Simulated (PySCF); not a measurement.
**UCCSDT/STO-6G run of InHCl (SMILES [Cl][InH])**

Aim: the vertical doublet–quartet gap of InHCl at UCCSDT/STO-6G, from 2 runs. The job is set up through a Python script.

The calculation is run with PySCF 2.14.0.

9 further runs of the same task are left out: 9 set aside as unsound or not needed.

## (1) The molecule

InHCl has 3 atoms, charge 0, and is taken as a doublet. As SMILES, `[Cl][InH]`. Geometry: relaxed at PBE0-D4/def2-TZVP.

Bond lengths: Cl1–In2 2.365 Å, In2–H3 1.773 Å. Angles: Cl1–In2–H3 115.3°.

## (2) The energy at UCCSDT/STO-6G

calc.py reads:

```python
from pyscf import gto, cc

mol = gto.M(
    atom='''
Cl    -1.649800     0.396800    -0.867400
In     0.409500     0.542400     0.286100
H      1.229400    -1.003900     0.568100
''',
    spin=1,
    basis='sto-6g',
    max_memory=1860,
    verbose=3,
)

calc0 = mol.UHF()
calc0.conv_tol = 1e-10
calc0.kernel()
if not calc0.converged:
    calc0 = calc0.newton().run(calc0.mo_coeff, calc0.mo_occ)

mycc = cc.CCSDT(calc0, frozen=23)
mycc.kernel()
e_tot = mycc.e_tot
print('E = %.10f Eh' % e_tot)
```

Run with:

```
OMP_NUM_THREADS=1 python calc.py
```

Standard output:

```text
converged SCF energy = -6171.26276296408  <S^2> = 0.75351173  2S+1 = 2.0035087
_make_eris_incore_UCCSDT

WARN: A large `blksize_v_aaa` is being used, which may cause large memory consumption
      for storing contraction intermediates. If memory is sufficient, consider using
      `pyscf.cc.uccsdt_highm.UCCSDT` instead.

WARN: A large `blksize_v_aab` is being used, which may cause large memory consumption
      for storing contraction intermediates. If memory is sufficient, consider using
      `pyscf.cc.uccsdt_highm.UCCSDT` instead.

UCCSDT converged
E(UCCSDT) = -6171.294931004134   E_corr = -0.03216804005745494
E_corr(same-spin) = -0.00224411165533765
E_corr(oppo-spin) = -0.0299239284021173
E = -6171.2949310041 Eh
```

It took 4.8 s on 1 thread of Arm Neoverse V1, shared host; peak memory 0.13 GiB.

## (3) The quartet at the same level

job.py reads:

```python
from pyscf import gto, cc

molecule = gto.M(
    atom='''
Cl    -3.117670     0.749843    -1.639148
In     0.773843     1.024987     0.540651
H      2.323229    -1.897096     1.073553
''',
    charge=0,
    spin=3,
    verbose=4,
    max_memory=1860,
    basis='sto-6g',
    unit='bohr',
)

mf = molecule.UHF()
mf.conv_tol = 1e-10
mf.kernel()
if not mf.converged:
    mf = mf.newton().run(mf.mo_coeff, mf.mo_occ)

mycc = cc.CCSDT(mf, frozen=23)
mycc.kernel()
energy = mycc.e_tot
print('E = %.10f Eh' % energy)
```

Run with:

```
OMP_NUM_THREADS=1 python job.py
```

Standard output:

```text
PySCF version 2.14.0

[INPUT] num. atoms = 3
[INPUT] num. electrons = 67
[INPUT] charge = 0
[INPUT] spin (= nelec alpha-beta = 2S) = 3
[INPUT] symmetry False subgroup None
[INPUT] Mole.unit = bohr
[INPUT] Symbol           X                Y                Z      unit          X                Y                Z       unit  Magmom
[INPUT]  1 Cl    -1.649799915169   0.396799827368  -0.867399766925 AA   -3.117670000000   0.749843000000  -1.639148000000 Bohr   0.0
[INPUT]  2 In     0.409500080430   0.542399761889   0.286100188261 AA    0.773843000000   1.024987000000   0.540651000000 Bohr   0.0
[INPUT]  3 H      1.229399842548  -1.003899970127   0.568099782315 AA    2.323229000000  -1.897096000000   1.073553000000 Bohr   0.0

nuclear repulsion = 203.58938692961
number of shells = 17
number of NR pGTOs = 222
number of NR cGTOs = 37
basis = sto-6g
ecp = {}

[... 20 lines left out ...]
WARN: HOMO -0.241900658541729 >= LUMO -0.667908361206263
[... 62 lines left out ...]
converged SCF energy = -6171.06852773725  <S^2> = 3.7601666  2S+1 = 4.0050801
[... 17 lines left out ...]
WARN: A large `blksize_v_aaa` is being used, which may cause large memory consumption
[... 3 lines left out ...]
WARN: A large `blksize_v_aab` is being used, which may cause large memory consumption
[... 9 lines left out ...]
Init t2, MP2 energy = -0.0129410383027218
[... 32 lines left out ...]
UCCSDT converged
[... 3 lines left out ...]
E = -6171.0967839089 Eh
```

Wall time 5.7 s (1 thread of Arm Neoverse V1, shared host); peak memory 0.13 GiB.

## (4) Summary of results

At UCCSDT/STO-6G, 23 core orbitals frozen:

| quantity | value |
| --- | --- |
| doublet: total energy | -6171.29493 Eh |
| doublet: dipole moment (Hartree–Fock density) | 4.17 D |
| doublet: HOMO energy (Hartree–Fock orbitals) (highest over α and β) | -5.66 eV |
| doublet: LUMO energy (Hartree–Fock orbitals) (lowest over α and β) | 4.56 eV |
| doublet: correlation energy (23 core orbitals frozen) | -32.2 mEh |
| doublet: ⟨S²⟩ of the reference determinant | 0.754 |
| doublet: T1 diagnostic | 0.009 |
| quartet: total energy | -6171.09678 Eh |
| quartet: dipole moment (Hartree–Fock density) | 5.56 D |
| quartet: HOMO energy (Hartree–Fock orbitals) (highest over α and β) | -3.44 eV |
| quartet: LUMO energy (Hartree–Fock orbitals) (lowest over α and β) | -0.22 eV |
| quartet: correlation energy (23 core orbitals frozen) | -28.3 mEh |
| quartet: ⟨S²⟩ of the reference determinant | 3.760 |
| quartet: T1 diagnostic | 0.043 |
| vertical energy of the quartet above the doublet | 5.392 eV |

In words: At this shape the quartet lies 5.39 eV (520 kJ/mol) above the doublet. In a minimal basis such a difference can be off by several eV, whatever the method. Mulliken charges (doublet) of the mean-field density run from -0.51 on Cl1 to +0.70 on In2. Relativity is left out (doublet) although the molecule holds a heavy atom. Relativity is left out (quartet) although the molecule holds a heavy atom.
